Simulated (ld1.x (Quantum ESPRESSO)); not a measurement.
# A TM potential for Nd, from input to tests

Task: generate the file, and judge it by its errors in other configurations, its logarithmic derivatives, its ghosts and its cutoff.

The numbers are computed with ld1.x (Quantum ESPRESSO) 7.5 (PBEsol, scalar-relativistic, spin-unpolarised reference atom).

### Step 1. The atom and the settings

Typed settings, in words:

| Property | Result |
| --- | --- |
| element | neodymium (Nd, Z = 60) |
| type | norm-conserving Troullier–Martins (Kleinman–Bylander form) |
| frozen core | [Xe] |
| valence charge | 6 |
| reference configuration | 4f4 5d0 6s1.5 6p0 (charge +0.5) |
| partial waves | 6s (bound): rc 2.70 bohr; 6p (bound, empty): rc 3.50 bohr; 5d (bound, empty): rc 3.15 bohr; 4f (bound): rc 1.80 bohr |
| local potential | all-electron potential smoothed inside 3.45 bohr (lloc = -1) |
| core correction | not asked for |

### Step 2. Generating the potential

Input file Nd.in:

```
 &input
   title='Nd', zed=60., rel=1, dft='PBESOL', iswitch=3,
   config='[Xe] 4f4 5d0 6s1.5 6p0',
   nld=4, rlderiv=3.80, eminld=-2.0, emaxld=5.0, deld=0.02
 /
 &inputp
   pseudotype=2, tm=.true., lloc=-1, rcloc=3.45,
   nlcc=.false.,
   file_pseudopw='Nd.UPF', file_wfcaegen='ae.wfc', file_wfcncgen='nc.wfc', file_beta='beta', file_chi='chi'
 /
4
6S  1  0   1.50   0.00  2.70  2.70  0.0
6P  2  1   0.00   0.00  3.50  3.50  0.0
5D  3  2   0.00   0.00  3.15  3.15  0.0
4F  4  3   4.00   0.00  1.80  1.80  0.0
 &test
   configts(1)='4f4 5d0 6s1.5 6p0'
 /
```

On the command line:

```bash
$ ld1.x < Nd.in > Nd.out
```

What the program wrote to Nd.out (without the banner and most projector matrices):

```text
     Program LD1 v.7.5
     --------------------------- All-electron run ----------------------------

     Nd
     scalar relativistic calculation

     atomic number is 60.00
     dft =PBESOL   lsd =0 sic =0 latt =0  beta=0.20 tr2=1.0E-14
     Exchange-correlation= PBESOL
                           (   1   4  10   8   0   0   0)
     mesh =1257 r(mesh) = 100.04854 a.u. xmin = -7.00 dx = 0.01250
     1 Ry =  13.60569312 eV, c = 137.03599908

     n l     nl                  e(Ry)          e(Ha)          e(eV)
     1 0     1S 1( 2.00)     -3188.9151     -1594.4575    -43387.3997
     2 0     2S 1( 2.00)      -515.9810      -257.9905     -7020.2791
     2 1     2P 1( 6.00)      -461.3294      -230.6647     -6276.7067
     3 0     3S 1( 2.00)      -112.0880       -56.0440     -1525.0350
     3 1     3P 1( 6.00)       -94.8552       -47.4276     -1290.5708
     4 0     4S 1( 2.00)       -22.4389       -11.2195      -305.2972
     4 1     4P 1( 6.00)       -16.7946        -8.3973      -228.5018
     3 2     3D 1(10.00)       -70.9386       -35.4693      -965.1695
     5 0     5S 1( 2.00)        -3.1855        -1.5927       -43.3405
     5 1     5P 1( 6.00)        -1.8335        -0.9167       -24.9455
     4 2     4D 1(10.00)        -8.7742        -4.3871      -119.3792
     4 3     4F 1( 4.00)        -0.3382        -0.1691        -4.6018
     5 2     5D 1( 0.00)        -0.3319        -0.1659        -4.5152
     6 0     6S 1( 1.50)        -0.4262        -0.2131        -5.7993
     6 1     6P 1( 0.00)        -0.2313        -0.1156        -3.1469

     final scf error:  3.3E-15 reached in  33 iterations

     Etot =  -19240.769850 Ry,   -9620.384925 Ha, -261784.010034 eV

     Ekin =   20477.920136 Ry,   10238.960068 Ha,  278616.297163 eV
     Encl =  -46727.200961 Ry,  -23363.600480 Ha, -635755.956769 eV
     Eh   =    7445.566021 Ry,    3722.783010 Ha,  101302.086403 eV
     Exc  =    -437.055046 Ry,    -218.527523 Ha,   -5946.436831 eV

     normalization and overlap integrals

     s(1S/1S) =  1.000000  <r> =   0.0236  <r2> =    0.0008  r(max) =   0.0151
     s(2S/2S) =  1.000000  <r> =   0.1010  <r2> =    0.0120  r(max) =   0.0857
     s(2P/2P) =  1.000000  <r> =   0.0888  <r2> =    0.0096  r(max) =   0.0693
     s(3S/3S) =  1.000000  <r> =   0.2664  <r2> =    0.0811  r(max) =   0.2449
     s(3P/3P) =  1.000000  <r> =   0.2646  <r2> =    0.0811  r(max) =   0.2389
     s(4S/4S) =  1.000000  <r> =   0.6074  <r2> =    0.4164  r(max) =   0.5659
     s(4P/4P) =  1.000000  <r> =   0.6434  <r2> =    0.4707  r(max) =   0.5875
     s(3D/3D) =  1.000000  <r> =   0.2418  <r2> =    0.0688  r(max) =   0.1956
     s(5S/5S) =  1.000000  <r> =   1.4722  <r2> =    2.4388  r(max) =   1.3240
     s(5P/5P) =  1.000000  <r> =   1.7270  <r2> =    3.3904  r(max) =   1.5003
     s(4D/4D) =  1.000000  <r> =   0.7073  <r2> =    0.5808  r(max) =   0.6176
     s(4F/4F) =  1.000000  <r> =   1.1170  <r2> =    1.7647  r(max) =   0.6657
     s(5D/5D) =  1.000000  <r> =   3.0507  <r2> =   11.2667  r(max) =   2.2104
     s(6S/6S) =  1.000000  <r> =   4.1923  <r2> =   19.7920  r(max) =   3.6443
     s(6P/6P) =  1.000000  <r> =   5.4499  <r2> =   33.5699  r(max) =   4.6793

     ------------------------ End of All-electron run ------------------------

     --------------------- Generating NC pseudopotential ---------------------

      Generating local potential from pseudized AE potential:
      Matching radius rcloc =   3.4500

      Local pseudo, rcloc= 3.423 Estimated cut-off energy=     1.99 Ry

      Wfc   6S  rcut= 2.734  Using Troullier-Martins method

      Wfc   6P  rcut= 3.510  Using Troullier-Martins method

      Wfc   5D  rcut= 3.176  Using Troullier-Martins method

      Wfc   4F  rcut= 1.787  Using Troullier-Martins method

     ------------------- End of pseudopotential generation -------------------

     [... the all-electron block is printed once more ...]


     Computing logarithmic derivative in   3.80732
     Message from routine run_pseudo:
     Warning: convergence not achieved
     Computing logarithmic derivative in   3.80732
     Computing the partial wave expansion
     R is outside the sphere for l=    0 j= 0.00
     R is outside the sphere for l=    1 j= 0.00
     R is outside the sphere for l=    2 j= 0.00
     R is outside the sphere for l=    3 j= 0.00

     ---------------------- Testing the pseudopotential ----------------------

     Nd
     scalar relativistic calculation

     atomic number is 60.00   valence charge is  6.00
     dft =PBESOL   lsd =0 sic =0 latt =0  beta=0.20 tr2=1.0E-14
     mesh =1257 r(mesh) = 100.04854 xmin = -7.00 dx = 0.01250

     n l     nl             e AE (Ry)        e PS (Ry)    De AE-PS (Ry)
     4 3     4F   1( 4.00)       -0.33823       -0.33822       -0.00000
     3 2     5D   1( 0.00)       -0.33186       -0.33186        0.00000
     1 0     6S   1( 1.50)       -0.42624       -0.42624       -0.00000
     2 1     6P   1( 0.00)       -0.23130       -0.23130       -0.00000

     eps = 6.7E-11  iter =201

     Etot =  -19240.769850 Ry,   -9620.384925 Ha, -261784.010034 eV
     Etotps =   -17.010843 Ry,      -8.505422 Ha,    -231.444314 eV

     Ekin =      70.035404 Ry,      35.017702 Ha,     952.880220 eV
     Encl =     -39.857233 Ry,     -19.928617 Ha,    -542.285285 eV
     Ehrt =      16.351094 Ry,       8.175547 Ha,     222.467971 eV
     Ecxc =      -4.518366 Ry,      -2.259183 Ha,     -61.475495 eV
     Epseu=     -59.021743 Ry,     -29.510872 Ha,    -803.031725 eV

     ---------------------- End of pseudopotential test ----------------------
```

Wall time 2.7 s (1 thread of Neoverse-V2, shared host). (Generation and the later configuration tests together.)

All-electron and pseudo partial waves u(r) = r·R(r), from the program's wave files:

| r (bohr) | 5d AE | 5d PS |
| --- | --- | --- |
| 0.175 | 0.1538 | 0.0019 |
| 0.350 | -0.1128 | 0.0143 |
| 0.525 | -0.2510 | 0.0455 |
| 0.700 | -0.1726 | 0.0989 |
| 0.875 | -0.0059 | 0.1726 |
| 1.050 | 0.1667 | 0.2598 |
| 1.225 | 0.3128 | 0.3506 |
| 1.400 | 0.4244 | 0.4349 |
| 1.575 | 0.5035 | 0.5045 |
| 1.750 | 0.5550 | 0.5550 |
| 1.925 | 0.5848 | 0.5861 |
| 2.100 | 0.5979 | 0.6001 |
| 2.275 | 0.5988 | 0.6007 |
| 2.450 | 0.5908 | 0.5920 |
| 2.625 | 0.5768 | 0.5773 |
| 2.800 | 0.5588 | 0.5589 |
| 2.975 | 0.5382 | 0.5382 |
| 3.150 | 0.5161 | 0.5161 |
| 3.325 | 0.4933 | 0.4933 |
| 3.500 | 0.4702 | 0.4702 |
| 3.675 | 0.4471 | 0.4471 |
| 3.850 | 0.4241 | 0.4241 |
| 4.025 | 0.4013 | 0.4013 |
| 4.200 | 0.3790 | 0.3790 |
| 4.375 | 0.3571 | 0.3571 |
| 4.550 | 0.3357 | 0.3357 |

### Step 3. Testing the new file in other configurations

Input file Nd.test.in:

```
 &input
   title='Nd', zed=60., rel=1, dft='PBESOL', iswitch=2,
   config='[Xe] 4f4 5d0 6s1.5 6p0'
 /
 &test
   file_pseudo='Nd.UPF', nconf=8,
   configts(1)='4f4 5d0 6s1.5 6p0',
   configts(2)='4f4 5d0 6s2 6p0',
   configts(3)='4f4 5d0 6s1 6p0',
   configts(4)='4f4 5d0 6s0 6p0',
   configts(5)='4f2 5d0 6s0 6p0',
   configts(6)='4f3 5d1 6s1 6p0',
   configts(7)='4f4 5d1 6s0 6p0',
   configts(8)='4f4 5d0 6s0 6p1'
 /
```

On the command line:

```bash
$ ld1.x < Nd.test.in > Nd.test.out
```

Nd.test.out, the pseudopotential blocks, each with the warnings that came before it:

```text
     Warning: convergence not achieved
     ---------------------- Testing the pseudopotential ----------------------

     Nd
     scalar relativistic calculation

     atomic number is 60.00   valence charge is  6.00
     dft =PBESOL   lsd =0 sic =0 latt =0  beta=0.20 tr2=1.0E-14
     mesh =1257 r(mesh) = 100.04854 xmin = -7.00 dx = 0.01250

     n l     nl             e AE (Ry)        e PS (Ry)    De AE-PS (Ry)
     4 3     4F   1( 4.00)       -0.33823       -0.33822       -0.00000
     3 2     5D   1( 0.00)       -0.33186       -0.33186        0.00000
     1 0     6S   1( 1.50)       -0.42624       -0.42624       -0.00000
     2 1     6P   1( 0.00)       -0.23130       -0.23130       -0.00000

     eps = 4.6E-11  iter =201

     Etot =  -19240.769850 Ry,   -9620.384925 Ha, -261784.010034 eV
     Etotps =   -17.010843 Ry,      -8.505422 Ha,    -231.444314 eV

     Ekin =      70.035404 Ry,      35.017702 Ha,     952.880220 eV
     Encl =     -39.857233 Ry,     -19.928617 Ha,    -542.285285 eV
     Ehrt =      16.351094 Ry,       8.175547 Ha,     222.467971 eV
     Ecxc =      -4.518366 Ry,      -2.259183 Ha,     -61.475495 eV
     Epseu=     -59.021743 Ry,     -29.510872 Ha,    -803.031725 eV

     ---------------------- End of pseudopotential test ----------------------

     Warning: convergence not achieved
     ---------------------- Testing the pseudopotential ----------------------

     Nd
     [...]
     n l     nl             e AE (Ry)        e PS (Ry)    De AE-PS (Ry)
     4 3     4F   1( 4.00)       -0.13127       -0.13879        0.00752  !
     3 2     5D   1( 0.00)       -0.14202       -0.14527        0.00325
     1 0     6S   1( 2.00)       -0.25871       -0.25944        0.00073
     2 1     6P   1( 0.00)       -0.08940       -0.08907       -0.00033

     eps = 6.9E-11  iter =201

     Etot =  -19240.940559 Ry,   -9620.470279 Ha, -261786.332642 eV
     Etotps =   -17.181852 Ry,      -8.590926 Ha,    -233.771008 eV
     dEtot_ae =      -0.170709 Ry
     dEtot_ps =      -0.171009 Ry,   Delta E=       0.000300 Ry

     [...]
     ---------------------- End of pseudopotential test ----------------------

     Warning: convergence not achieved
     ---------------------- Testing the pseudopotential ----------------------

     Nd
     [...]
     n l     nl             e AE (Ry)        e PS (Ry)    De AE-PS (Ry)
     4 3     4F   1( 4.00)       -0.56565       -0.55314       -0.01251  !
     3 2     5D   1( 0.00)       -0.53851       -0.53117       -0.00734  !
     1 0     6S   1( 1.00)       -0.60250       -0.59946       -0.00304
     2 1     6P   1( 0.00)       -0.38282       -0.38252       -0.00030

     eps = 1.3E-10  iter =201

     Etot =  -19240.513031 Ry,   -9620.256516 Ha, -261780.515835 eV
     Etotps =   -16.754515 Ry,      -8.377257 Ha,    -227.956788 eV
     dEtot_ae =       0.256819 Ry
     dEtot_ps =       0.256328 Ry,   Delta E=       0.000490 Ry

     [...]
     ---------------------- End of pseudopotential test ----------------------

     Warning: n=1, l=0 expected 0 nodes, found 1
     Warning: n=4, l=3 expected 0 nodes, found 1
     ---------------------- Testing the pseudopotential ----------------------

     Nd
     [...]
     n l     nl             e AE (Ry)        e PS (Ry)    De AE-PS (Ry)
     4 3     4F   1( 4.00)       -1.07310       -1.07912        0.00602  !
     3 2     5D   1( 0.00)       -0.99284       -0.96428       -0.02856  !
     1 0     6S   1( 0.00)       -0.97246       -0.99911        0.02665  !
     2 1     6P   1( 0.00)       -0.69662       -0.67539       -0.02123  !

     eps = 2.7E-16  iter =  7

     Etot =  -19239.727324 Ry,   -9619.863662 Ha, -261769.825735 eV
     Etotps =   -15.982882 Ry,      -7.991441 Ha,    -217.458185 eV
     dEtot_ae =       1.042527 Ry
     dEtot_ps =       1.027962 Ry,   Delta E=       0.014565 Ry

     [...]
     ---------------------- End of pseudopotential test ----------------------

     Warning: n=2, l=1 expected 0 nodes, found 1
     ---------------------- Testing the pseudopotential ----------------------

     Nd
     [...]
     n l     nl             e AE (Ry)        e PS (Ry)    De AE-PS (Ry)
     4 3     4F   1( 2.00)       -3.66198       -3.98923        0.32725  !
     3 2     5D   1( 0.00)       -2.65800       -2.72791        0.06991  !
     1 0     6S   1( 0.00)       -2.21502       -2.21502        0.00000
     2 1     6P   1( 0.00)       -1.78549       -1.78549        0.00000

     eps = 6.3E-15  iter =  9

     Etot =  -19235.121848 Ry,   -9617.560924 Ha, -261707.165046 eV
     Etotps =   -11.017852 Ry,      -5.508926 Ha,    -149.905513 eV
     dEtot_ae =       5.648002 Ry
     dEtot_ps =       5.992991 Ry,   Delta E=      -0.344989 Ry

     [...]
     ---------------------- End of pseudopotential test ----------------------

     BEWARE! Errors in PS-KS equations
     Warning: n=3, l=2 expected 0 nodes, found 1
     ---------------------- Testing the pseudopotential ----------------------

     Nd
     [...]
     n l     nl             e AE (Ry)        e PS (Ry)    De AE-PS (Ry)
     4 3     4F   1( 3.00)       -0.95703       -1.18015        0.22313  !
     3 2     5D   1( 1.00)       -0.63188       -1.21065        0.57878  !
     1 0     6S   1( 1.00)       -0.64564       -0.64564        0.00000
     2 1     6P   1( 0.00)       -0.40696       -0.40696        0.00000

     eps = 7.5E-16  iter = 30

     Etot =  -19240.341314 Ry,   -9620.170657 Ha, -261778.179502 eV
     Etotps =    -5.396754 Ry,      -2.698377 Ha,     -73.426573 eV
     dEtot_ae =       0.428536 Ry
     dEtot_ps =      11.614090 Ry,   Delta E=     -11.185554 Ry

     [...]
     ---------------------- End of pseudopotential test ----------------------

     ---------------------- Testing the pseudopotential ----------------------

     Nd
     [...]
     n l     nl             e AE (Ry)        e PS (Ry)    De AE-PS (Ry)
     4 3     4F   1( 4.00)       -0.43461       -0.41622       -0.01838  !
     3 2     5D   1( 1.00)       -0.44653       -0.45374        0.00721  !
     1 0     6S   1( 0.00)       -0.53465       -0.52319       -0.01146  !
     2 1     6P   1( 0.00)       -0.33052       -0.32270       -0.00782  !

     eps = 1.4E-15  iter =  9

     Etot =  -19240.436679 Ry,   -9620.218339 Ha, -261779.477004 eV
     Etotps =   -16.686534 Ry,      -8.343267 Ha,    -227.031858 eV
     dEtot_ae =       0.333172 Ry
     dEtot_ps =       0.324310 Ry,   Delta E=       0.008862 Ry

     [...]
     ---------------------- End of pseudopotential test ----------------------

     ---------------------- Testing the pseudopotential ----------------------

     Nd
     [...]
     n l     nl             e AE (Ry)        e PS (Ry)    De AE-PS (Ry)
     4 3     4F   1( 4.00)       -0.64920       -0.65332        0.00413
     3 2     5D   1( 0.00)       -0.60160       -0.58625       -0.01536  !
     1 0     6S   1( 0.00)       -0.64733       -0.63753       -0.00980  !
     2 1     6P   1( 1.00)       -0.42986       -0.42564       -0.00422

     eps = 1.2E-16  iter = 14

     Etot =  -19240.294611 Ry,   -9620.147306 Ha, -261777.544076 eV
     Etotps =   -16.541502 Ry,      -8.270751 Ha,    -225.058606 eV
     dEtot_ae =       0.475239 Ry
     dEtot_ps =       0.469341 Ry,   Delta E=       0.005898 Ry

     [...]
     ---------------------- End of pseudopotential test ----------------------
```

1 test gave no usable energy difference (4f3 5d1 6s1 6p0).

Excitation and ionisation energies from 4f4 5d0 6s1.5 6p0, with the error of the potential. A star marks tests that logged a warning.

```csv
valence configuration,charge,ΔE all-electron (eV),error AE − PS (meV)
4f4 5d0 6s2 6p0 *,0,-2.323,+4.1
4f4 5d0 6s1 6p0 *,+1,3.494,+6.7
4f4 5d0 6s0 6p0 *,+2,14.184,+198
4f2 5d0 6s0 6p0 *,+4,76.845,-4694
4f4 5d1 6s0 6p0,+1,4.533,+121
4f4 5d0 6s0 6p1,+1,6.466,+80
```

### Step 4. Logarithmic derivatives

Taken from the files of the generation run. The phase is arctan(r·u′/u) with u = r·R, unwrapped, with energies in Ry. A pole is an energy at which the radial function vanishes at the test radius. The pseudo phase is shifted by a multiple of π to meet the all-electron one at the reference energy. Levels narrower than the energy grid can be missing from the poles. The last column is the largest difference on the grid between −1 and +1 Ry.

| channel | radius (bohr) | reference (Ry) | poles AE | poles PS | window around the reference with phases within 0.05 rad (Ry) | largest difference near zero (rad) |
| --- | --- | --- | --- | --- | --- | --- |
| s | 3.81 | -0.43 | 0.71 | -0.24, 0.98 | below -0.3 | 3.094 |
| p | 3.81 | -0.23 | -1.80, 1.51 | 0.36, 2.56 | -1.5 to -0.1 | 2.572 |
| d | 3.81 | -0.33 | -0.01, 3.04 | -0.01, 3.28 | below 0.9 | 0.045 |
| f | 3.81 | -0.34 | -0.32, 1.87 | -0.32, 2.34 | below 0.3 | 0.488 |

Phases (rad) along the scan:

```csv
E (Ry),s AE,s PS,d AE,d PS
-2.00,1.339,1.332,1.367,1.368
-1.52,1.277,1.268,1.327,1.328
-1.04,1.134,1.119,1.243,1.244
-0.56,0.451,0.435,0.798,0.800
-0.08,-1.191,-4.209,-1.516,-1.514
0.40,-1.493,-4.582,-1.774,-1.766
0.88,-1.603,-4.696,-2.073,-2.028
1.36,-1.685,-4.765,-3.581,-3.266
1.84,-1.792,-4.828,-4.433,-4.364
2.32,-2.062,-4.915,-4.605,-4.572
2.80,-3.580,-5.125,-4.684,-4.659
3.28,-4.404,-6.437,-4.739,-4.713
3.76,-4.567,-7.544,-4.790,-4.758
4.24,-4.637,-7.728,-4.860,-4.806
4.72,-4.680,-7.808,-5.008,-4.878
```

### Step 5. Plane-wave convergence, by spherical Bessel functions

This step uses the generator's waves and projectors in a separate script. Basis: spherical Bessel functions vanishing at 20 bohr, q² up to the cutoff; potential fixed at the reference.

All-electron valence levels (Ry): 6s -0.4262, 6p -0.2313, 5d -0.3319, 4f -0.3382. The lowest levels of each channel (Ry) by cutoff; the last column sums, over occupied levels, occupation times the distance from the level at 400 Ry. A positive value at high cutoff is not a bound level.

| cutoff (Ry) | s #1 | p #1 | d #1 | f #1 | Σ f·Δε (mRy) |
| --- | --- | --- | --- | --- | --- |
| 8 | -0.4225 | -0.2307 | -0.3105 | 0.0109 | 1402.6 |
| 15 | -0.4255 | -0.2314 | -0.3317 | 0.0109 | 1398.1 |
| 21 | -0.4260 | -0.2314 | -0.3320 | 0.0109 | 1397.2 |
| 35 | -0.4263 | -0.2314 | -0.3320 | 0.0109 | 1396.6 |
| 50 | -0.4264 | -0.2314 | -0.3320 | 0.0107 | 1395.9 |
| 60 | -0.4264 | -0.2314 | -0.3320 | 0.0103 | 1394.4 |
| 90 | -0.4264 | -0.2314 | -0.3320 | -0.2778 | 241.9 |
| 120 | -0.4265 | -0.2314 | -0.3320 | -0.3369 | 5.5 |
| 160 | -0.4265 | -0.2314 | -0.3320 | -0.3380 | 1.1 |
| 180 | -0.4265 | -0.2314 | -0.3320 | -0.3381 | 0.7 |
| 230 | -0.4265 | -0.2314 | -0.3320 | -0.3382 | 0.0 |
| 400 | -0.4265 | -0.2314 | -0.3320 | -0.3382 | 0.0 |

The sum stays within 10 mRy from 120 Ry and within 1 mRy from 180 Ry. The sum leaves out empty levels, which can need more. Ghost test: no level below the all-electron spectrum of its channel (s, p, d, f tested).

### Step 6. Results

| quantity | value |
| --- | --- |
| cutoffs for 10 and 1 mRy, occupied levels | 120 Ry and 180 Ry |
| bound ghosts | none below the valence levels; a pole at negative energy in s is suspect |
| largest test error (AE − PS) | -4694 meV, for 4f2 5d0 6s0 6p0 (one of 6 tests with a warning) (1 test unsolved) |
| largest phase difference near zero energy, channels read | 3.094 rad |

What this shows: By total energies transferability is poor: the largest error is 4694 meV on 76.8 eV, for 4f2 5d0 6s0 6p0. That test lies far up in energy; among those under 40 eV, nearer to bonding, the largest error is 198 meV. Of the tests 1 gave no usable energy difference, which is a warning in itself. It counts as hard, with 120 Ry needed at the looser tolerance. The slowest occupied level is 4f: taken alone it needs 140 Ry to come within 1 mRy, against 18 Ry for 6s. The ghost test, which looks below the valence levels, finds nothing, but the pseudo curve has an extra pole at negative energy (s at -0.24 Ry): a spurious bound state among the atom's levels is likely, and the file can't be cleared. Of the channels read, s scatters worst near zero energy, by up to 3.09 rad. A step near π is an extra or missing state, not a misfit of shape. The pseudo curves have poles with no partner nearby in the atom's: s at -0.24 Ry, p at 0.36 Ry. At positive energy that is a spurious or a displaced resonance.
